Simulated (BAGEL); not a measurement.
# singlet [CH3GeO2]+ at 4 levels

Aim: a comparison of 4 runs (HF/STO-3G, HF/3-21G, HF/6-31G*, RI-MP2/6-31G*) of singlet [CH3GeO2]+. 

Program for the calculation: BAGEL 1.2.2.

23 further runs of the same task are left out: 4 that didn't finish, 19 set aside as unsound or not needed.

### 1 The structure to begin with

The species is [CH3GeO2]+ (7 atoms), meant as a singlet with charge +1. As SMILES of the parent species, `O=C[O][GeH2]`. The shape comes from GFN2-xTB, which is rough for such elements, and wasn't checked as a minimum. This is one conformer, not always the lowest. That shape belongs to the parent species and isn't relaxed for this state.

Bond lengths: O1–C2 1.217 Å, C2–O3 1.273 Å, O3–Ge4 1.971 Å, C2–H5 1.102 Å, Ge4–H6 1.617 Å, Ge4–H7 1.588 Å. Angles: O1–C2–O3 122.7°, C2–O3–Ge4 101.0°, O1–C2–H5 121.4°, O3–C2–H5 115.9°, O3–Ge4–H6 92.2°, O3–Ge4–H7 96.2°, H6–Ge4–H7 104.4°. A long bond or contact: O1–Ge4 2.481 Å.

### 2 A single-point energy at HF/STO-3G (density fitting with qzvpp-jkfit) (run 1)

The input, job.json:

```json
{ "bagel": [

{
  "title": "molecule",
  "basis": "sto-3g",
  "df_basis": "qzvpp-jkfit",
  "angstrom": "true",
  "geometry": [
    { "atom": "O", "xyz": [       0.043680,      -1.406260,       0.788880 ] },
    { "atom": "C", "xyz": [       0.947420,      -0.632270,       0.532390 ] },
    { "atom": "O", "xyz": [       0.740360,       0.541160,       0.084610 ] },
    { "atom": "Ge", "xyz": [      -1.221600,       0.533590,      -0.099360 ] },
    { "atom": "H", "xyz": [       2.003380,      -0.911830,       0.681540 ] },
    { "atom": "H", "xyz": [      -1.254250,       2.100950,      -0.494270 ] },
    { "atom": "H", "xyz": [      -1.258990,      -0.225330,      -1.493790 ] }
  ]
},

{
  "title": "hf",
  "charge": 1
},

{
  "title": "print",
  "file": "orbitals.molden",
  "orbitals": "true"
}

]}
```

The run is started by

```
$ BAGEL_NUM_THREADS=1 BAGEL job.json > job.out
```

The log of the run:

```text
* using 1 threads per process

  ===============================================================
  ===============================================================

  *** Geometry ***

  { "atom" : "O", "xyz" : [      0.082543,     -2.657446,      1.490767 ] },
  { "atom" : "C", "xyz" : [      1.790364,     -1.194817,      1.006071 ] },
  { "atom" : "O", "xyz" : [      1.399078,      1.022644,      0.159890 ] },
  { "atom" : "Ge", "xyz" : [     -2.308489,      1.008339,     -0.187763 ] },
  { "atom" : "H", "xyz" : [      3.785840,     -1.723109,      1.287924 ] },
  { "atom" : "H", "xyz" : [     -2.370189,      3.970220,     -0.934035 ] },
  { "atom" : "H", "xyz" : [     -2.379146,     -0.425812,     -2.822854 ] },

  Number of auxiliary basis functions:      549

  Since a DF basis is specified, we compute 2- and 3-index integrals:
    o Being stored without compression. Storage requirement is 0.006 GB

  Number of basis functions:       36
  Number of electrons      :       57

    * METHOD: MOLECULE                             0.23

  *** RHF ***

  === Nuclear Repulsion ===
   260.6734581710

      * DIIS with orbital gradients will be used.

  === RHF iteration (sto-3g) ===
      0      -2238.10034213          0.01960765           0.04
      1      -2238.21293948          0.01225405           0.04
      2      -2238.25405067          0.00270302           0.04
      3      -2238.25662849          0.00088570           0.04
      4      -2238.25715204          0.00026327           0.04
      5      -2238.25725196          0.00013776           0.04
      6      -2238.25729594          0.00006976           0.04
      7      -2238.25730900          0.00003482           0.04
      8      -2238.25731222          0.00001100           0.04
      9      -2238.25731241          0.00000709           0.04
     10      -2238.25731247          0.00000296           0.04
     11      -2238.25731247          0.00000103           0.04
     12      -2238.25731247          0.00000048           0.04
     13      -2238.25731248          0.00000028           0.04
     14      -2238.25731248          0.00000018           0.04
     15      -2238.25731248          0.00000011           0.04
     16      -2238.25731248          0.00000008           0.04
     17      -2238.25731248          0.00000003           0.04
     18      -2238.25731248          0.00000001           0.04
     19      -2238.25731248          0.00000001           0.04
    * SCF iteration converged.

    * Permanent dipole moment:
           (    0.932849,    -0.448223,    -0.151736) a.u.

    * METHOD: HF                                   0.92

    * METHOD: PRINT                                0.00

  ===============================================================
```

Wall time 1.3 s (1 thread of Arm Neoverse V2, shared host).

### 3 A single-point energy at HF/3-21G (density fitting with qzvpp-jkfit) (run 2)

The input, hf.json:

```json
{ "bagel": [

{
  "title": "molecule",
  "basis": "3-21g",
  "df_basis": "qzvpp-jkfit",
  "angstrom": true,
  "geometry": [
    { "atom": "O", "xyz": [       0.043680,      -1.406260,       0.788880 ] },
    { "atom": "C", "xyz": [       0.947420,      -0.632270,       0.532390 ] },
    { "atom": "O", "xyz": [       0.740360,       0.541160,       0.084610 ] },
    { "atom": "Ge", "xyz": [      -1.221600,       0.533590,      -0.099360 ] },
    { "atom": "H", "xyz": [       2.003380,      -0.911830,       0.681540 ] },
    { "atom": "H", "xyz": [      -1.254250,       2.100950,      -0.494270 ] },
    { "atom": "H", "xyz": [      -1.258990,      -0.225330,      -1.493790 ] }
  ]
},

{ "title": "hf", "charge": 1 },

{ "title": "print", "file": "orbitals.molden", "orbitals": true }

]}
```

The run is started by

```
$ BAGEL_NUM_THREADS=1 BAGEL hf.json > hf.out
```

The log of the run:

```text
* using 1 threads per process

  ===============================================================
  ===============================================================

  *** Geometry ***

  { "atom" : "O", "xyz" : [      0.082543,     -2.657446,      1.490767 ] },
  { "atom" : "C", "xyz" : [      1.790364,     -1.194817,      1.006071 ] },
  { "atom" : "O", "xyz" : [      1.399078,      1.022644,      0.159890 ] },
  { "atom" : "Ge", "xyz" : [     -2.308489,      1.008339,     -0.187763 ] },
  { "atom" : "H", "xyz" : [      3.785840,     -1.723109,      1.287924 ] },
  { "atom" : "H", "xyz" : [     -2.370189,      3.970220,     -0.934035 ] },
  { "atom" : "H", "xyz" : [     -2.379146,     -0.425812,     -2.822854 ] },

  Number of auxiliary basis functions:      549

  Since a DF basis is specified, we compute 2- and 3-index integrals:
    o Being stored without compression. Storage requirement is 0.013 GB

  Number of basis functions:       55
  Number of electrons      :       57

    * METHOD: MOLECULE                             0.23

  *** RHF ***

  === Nuclear Repulsion ===
   260.6734581710

      * DIIS with orbital gradients will be used.

  === RHF iteration (3-21g) ===
      0      -2253.05742115          0.02618337           0.07
      1      -2253.18689154          0.01895470           0.06
      2      -2253.25235741          0.00188353           0.06
      3      -2253.25332936          0.00140628           0.07
      4      -2253.25380132          0.00022530           0.07
      5      -2253.25384405          0.00008883           0.06
      6      -2253.25385350          0.00002537           0.06
      7      -2253.25385438          0.00001170           0.07
      8      -2253.25385458          0.00000555           0.07
      9      -2253.25385462          0.00000311           0.06
     10      -2253.25385463          0.00000092           0.06
     11      -2253.25385463          0.00000053           0.06
     12      -2253.25385463          0.00000020           0.06
     13      -2253.25385463          0.00000006           0.06
     14      -2253.25385463          0.00000003           0.06
     15      -2253.25385463          0.00000001           0.06
     16      -2253.25385463          0.00000001           0.06
    * SCF iteration converged.

    * Permanent dipole moment:
           (    1.170742,    -0.739306,    -0.010104) a.u.

    * METHOD: HF                                   1.27

    * METHOD: PRINT                                0.01

  ===============================================================
```

Run time: 1.7 s. Hardware: 1 thread of Arm Neoverse V2, shared host; peak memory 0.098 GiB.

Run 3 isn't shown in full; the table further down has it.

### 4 The energy at RI-MP2/6-31G(d) (density fitting with qzvpp-jkfit, spherical functions) (run 4)

The input, calc.json:

```json
{ "bagel" : [

{
  "title" : "molecule",
  "basis" : "6-31gs.json",
  "df_basis" : "qzvpp-jkfit",
  "angstrom" : true,
  "geometry" : [
    { "atom" : "O", "xyz" : [    0.043680,   -1.406260,    0.788880 ] },
    { "atom" : "C", "xyz" : [    0.947420,   -0.632270,    0.532390 ] },
    { "atom" : "O", "xyz" : [    0.740360,    0.541160,    0.084610 ] },
    { "atom" : "Ge", "xyz" : [   -1.221600,    0.533590,   -0.099360 ] },
    { "atom" : "H", "xyz" : [    2.003380,   -0.911830,    0.681540 ] },
    { "atom" : "H", "xyz" : [   -1.254250,    2.100950,   -0.494270 ] },
    { "atom" : "H", "xyz" : [   -1.258990,   -0.225330,   -1.493790 ] }
  ]
},
{
  "title" : "hf",
  "charge" : 1
},
{
  "title" : "mp2",
  "charge" : 1,
  "ncore" : 12
}

]}
```

The basis set 6-31G* is read from a file made from the Basis Set Exchange's data (not shown).

The run is started by

```
$ BAGEL_NUM_THREADS=1 BAGEL calc.json > calc.out
```

The log of the run:

```text
* using 1 threads per process

  ===============================================================
  ===============================================================

  *** Geometry ***

  { "atom" : "O", "xyz" : [      0.082543,     -2.657446,      1.490767 ] },
  { "atom" : "C", "xyz" : [      1.790364,     -1.194817,      1.006071 ] },
  { "atom" : "O", "xyz" : [      1.399078,      1.022644,      0.159890 ] },
  { "atom" : "Ge", "xyz" : [     -2.308489,      1.008339,     -0.187763 ] },
  { "atom" : "H", "xyz" : [      3.785840,     -1.723109,      1.287924 ] },
  { "atom" : "H", "xyz" : [     -2.370189,      3.970220,     -0.934035 ] },
  { "atom" : "H", "xyz" : [     -2.379146,     -0.425812,     -2.822854 ] },

  Number of auxiliary basis functions:      549

  Since a DF basis is specified, we compute 2- and 3-index integrals:
    o Being stored without compression. Storage requirement is 0.028 GB

  Number of basis functions:       80
  Number of electrons      :       57

    * METHOD: MOLECULE                             0.30

  *** RHF ***

  === Nuclear Repulsion ===
   260.6734581710

      * DIIS with orbital gradients will be used.

  === RHF iteration (6-31gs.json) ===
      0      -2263.78833908          0.02185637           0.09
      1      -2263.93831224          0.01627637           0.08
      2      -2264.04472099          0.00158912           0.09
      3      -2264.04613947          0.00100137           0.09
      4      -2264.04660750          0.00020092           0.08
      5      -2264.04664740          0.00007702           0.08
      6      -2264.04665679          0.00003966           0.09
      7      -2264.04665996          0.00001634           0.09
      8      -2264.04666046          0.00000867           0.08
      9      -2264.04666058          0.00000484           0.09
     10      -2264.04666063          0.00000314           0.09
     11      -2264.04666064          0.00000152           0.08
     12      -2264.04666064          0.00000077           0.08
     13      -2264.04666064          0.00000037           0.09
     14      -2264.04666064          0.00000020           0.09
     15      -2264.04666065          0.00000012           0.09
     16      -2264.04666065          0.00000007           0.09
     17      -2264.04666065          0.00000004           0.09
     18      -2264.04666065          0.00000002           0.09
     19      -2264.04666065          0.00000001           0.09
     20      -2264.04666065          0.00000001           0.09
    * SCF iteration converged.

    * Permanent dipole moment:
           (    1.077916,    -0.801430,     0.133904) a.u.

    * METHOD: HF                                   2.08

  *** RHF ***

  === Nuclear Repulsion ===
   260.6734581710

      * DIIS with orbital gradients will be used.

  === RHF iteration (6-31gs.json) ===
      0      -2264.04666065          0.00000000           0.08
    * SCF iteration converged.

    * Permanent dipole moment:
           (    1.077916,    -0.801430,     0.133904) a.u.

  === DF-MP2 calculation ===

    * freezing 12 orbitals
    * 3-index integral transformation done
    * assembly done

      MP2 correlation energy:   -0.7221519588      0.05

      MP2 total energy:       -2264.7688126039

    * METHOD: MP2                                  0.24

  ===============================================================
```

Run time: 2.8 s. Hardware: 1 thread of Arm Neoverse V2, shared host; peak memory 0.13 GiB.

### 5 All runs side by side

```
run                                                                  level  frozen core orbitals   energy (Eh)  HOMO energy (eV)  LUMO energy (eV)  HOMO–LUMO gap (eV)  wall time
  1                           HF/STO-3G (density fitting with qzvpp-jkfit)                     –  -2238.257312            -15.63             -6.16                9.47      1.3 s
  2                            HF/3-21G (density fitting with qzvpp-jkfit)                     –  -2253.253855            -18.02             -8.44                9.58      1.7 s
  3      HF/6-31G* (density fitting with qzvpp-jkfit, spherical functions)                     –  -2264.046661            -18.09             -8.42                9.68      2.6 s
  4  RI-MP2/6-31G* (density fitting with qzvpp-jkfit, spherical functions)                    12  -2264.768813                 –                 –                   –      2.8 s
```

### 6 Summary of results

| quantity | value |
| --- | --- |
| run 4: total energy | -2264.76881 Eh |
| run 4: correlation energy (12 core orbitals frozen) | -722.2 mEh |

What this shows: Over runs 1, 2, 3 the HOMO–LUMO gap runs from 9.47 eV (HF/STO-3G) to 9.68 eV (HF/6-31G*). In run 1 the basis is minimal, so the values are rough. All runs together took 8.4 s, the longest 2.8 s.
